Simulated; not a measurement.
**CHClGaNO (SMILES O=C=[N][GaH][Cl]): BHLYP/6-31G(d) (spherical functions)**

Aim: the energy change on altering one bond length of CHClGaNO at BHLYP/6-31G* (spherical functions), from 2 runs. 

Program for the calculation: unnamed code.

153 further runs of the same task are left out: 153 set aside as unsound or not needed. Runs told in other sessions of the task aren't counted.

## Step 1: Starting point

CHClGaNO: 6 atoms, total charge 0, spin state singlet. SMILES: `O=C=[N][GaH][Cl]`. The coordinates come from a PBE0-D4/def2-TZVP relaxation. This is one conformer, not always the lowest.

Bond lengths: O1–C2 1.163 Å, C2–N3 1.203 Å, N3–Ga4 1.824 Å, Ga4–Cl5 2.132 Å, Ga4–H6 1.540 Å. Angles: O1–C2–N3 176.4°, C2–N3–Ga4 142.4°, N3–Ga4–Cl5 115.2°, N3–Ga4–H6 121.8°, Cl5–Ga4–H6 123.0°.

## Step 2: The energy at BHLYP/6-31G(d) (spherical functions)

The input, job.yaml:

```yaml
crystal:
  periodic: [false, false, false]
  atoms:
    - {symbol: O, position_ang: [-0.700200, -2.626600, -0.696700]}
    - {symbol: C, position_ang: [-0.691800, -1.486000, -0.467600]}
    - {symbol: N, position_ang: [-0.756800, -0.304700, -0.247900]}
    - {symbol: Ga, position_ang: [0.248500, 1.124400, 0.275700]}
    - {symbol: Cl, position_ang: [2.297400, 0.694600, 0.677800]}
    - {symbol: H, position_ang: [-0.354900, 2.534400, 0.412700]}
basis:
  gaussian:
    orbitals: 6-31G_st_-spherical.json
hamiltonian:
  xc: {name: BHLYP}
output: {orbitals: {seedname: orbitals}}
accuracy: high
```

The basis set 6-31G* is read from a file made from the Basis Set Exchange's data (not shown).

Run with:

```console
$ dft run job.yaml --threads 1 --pin off --max-ram 3480MiB --events-out events.jsonl --progress --plain --runs-dir runs
```

The program printed:

```text
Warning: RAYON_NUM_THREADS=1 ignored (pool sized by the plan → 1); use --threads N
Functional definition: BHLYP
  name "BHLYP"
  parameter a = 0.5
  exchange = (1 - a)*b88_x + a*exact_x
  correlation = lyp_c
1936 factors; integrals over basis functions are off by at most 5.4e-9 eV
mean field evaluation 1: about -69476.9994 eV, gradient 4.8e1 eV
mean field evaluation 2: about -69476.3319 eV, gradient 5.3e1 eV
mean field evaluation 4: about -69481.2250 eV, gradient 1.2e0 eV
mean field evaluation 8: about -69481.5890 eV, gradient 5.1e-1 eV
mean field evaluation 16: about -69481.5895 eV, gradient 1.4e-4 eV
mean field -69481.58951344 eV, -2553.4013183061 hartree, gradient 4.0e-8 eV, S^2 0.000000; 0 other end points of the search recorded, 0 dependent functions left out
reference -69481.58953989 eV, -2553.4013192780 hartree; 35, 35 occupied and 59, 59 virtual orbitals, 1936 factors
Total energy: -69481.58953989 eV, -2553.4013192780 hartree
```

It took 9.6 s on 1 thread of Arm Neoverse V2, shared host; peak memory 0.35 GiB.

## Step 3: The distorted shape at the same level

The input, input.yaml:

```yaml
crystal:
  periodic: [false, false, false]
  atoms:
    - {symbol: O, position_ang: [-0.706920, -3.539041, -0.879972]}
    - {symbol: C, position_ang: [-0.691800, -1.486000, -0.467600]}
    - {symbol: N, position_ang: [-0.756800, -0.304700, -0.247900]}
    - {symbol: Ga, position_ang: [0.248500, 1.124400, 0.275700]}
    - {symbol: Cl, position_ang: [2.297400, 0.694600, 0.677800]}
    - {symbol: H, position_ang: [-0.354900, 2.534400, 0.412700]}
basis:
  gaussian:
    orbitals: 6-31G_st_-spherical.json
hamiltonian:
  xc: {name: BHLYP}
accuracy: high
output: {orbitals: {seedname: orbitals}}
```

The basis set 6-31G* is read from a file made from the Basis Set Exchange's data (not shown).

Run with:

```console
$ dft run input.yaml --threads 1 --pin off --max-ram 3480MiB --events-out events.jsonl --progress --plain --runs-dir runs
```

The program printed:

```text
Warning: RAYON_NUM_THREADS=1 ignored (pool sized by the plan → 1); use --threads N
[... 5 set-up lines as earlier in the session ...]
1929 factors; integrals over basis functions are off by at most 1.0e-8 eV
mean field evaluation 1: about -69466.2363 eV, gradient 5.6e1 eV
mean field evaluation 2: about -69341.9907 eV, gradient 1.7e2 eV
mean field evaluation 4: about -69473.8352 eV, gradient 1.1e1 eV
mean field evaluation 8: about -69474.5527 eV, gradient 2.1e0 eV
mean field evaluation 16: about -69474.5702 eV, gradient 4.5e-3 eV
mean field evaluation 32: about -69474.5702 eV, gradient 4.2e-8 eV
mean field -69474.57024135 eV, -2553.1433648144 hartree, gradient 4.2e-8 eV, S^2 0.000000; 0 other end points of the search recorded, 0 dependent functions left out
reference -69474.57026914 eV, -2553.1433658360 hartree; 35, 35 occupied and 59, 59 virtual orbitals, 1929 factors
Total energy: -69474.57026914 eV, -2553.1433658360 hartree
```

Run time: 10 s. Hardware: 1 thread of Arm Neoverse V2, shared host; peak memory 0.34 GiB.

## Step 4: Summary of results

At BHLYP/6-31G* (spherical functions):

| quantity | value |
| --- | --- |
| first shape: total energy | -2553.40132 Eh |
| first shape: HOMO energy | -9.98 eV |
| first shape: LUMO energy | -1.06 eV |
| first shape: HOMO–LUMO gap | 8.92 eV |
| distorted shape: total energy | -2553.14337 Eh |
| distorted shape: HOMO energy | -9.51 eV |
| distorted shape: LUMO energy | -1.87 eV |
| distorted shape: HOMO–LUMO gap | 7.64 eV |
| energy change with the O1–C2 bond stretched from 1.163 to 2.094 Å | 7.019 eV |

With the O1–C2 bond stretched from 1.163 to 2.094 Å the energy rises by 7.02 eV (677 kJ/mol). The first shape isn't relaxed at this level, so the change isn't measured from a minimum. A restricted reference can't describe the breaking bond well at this length.
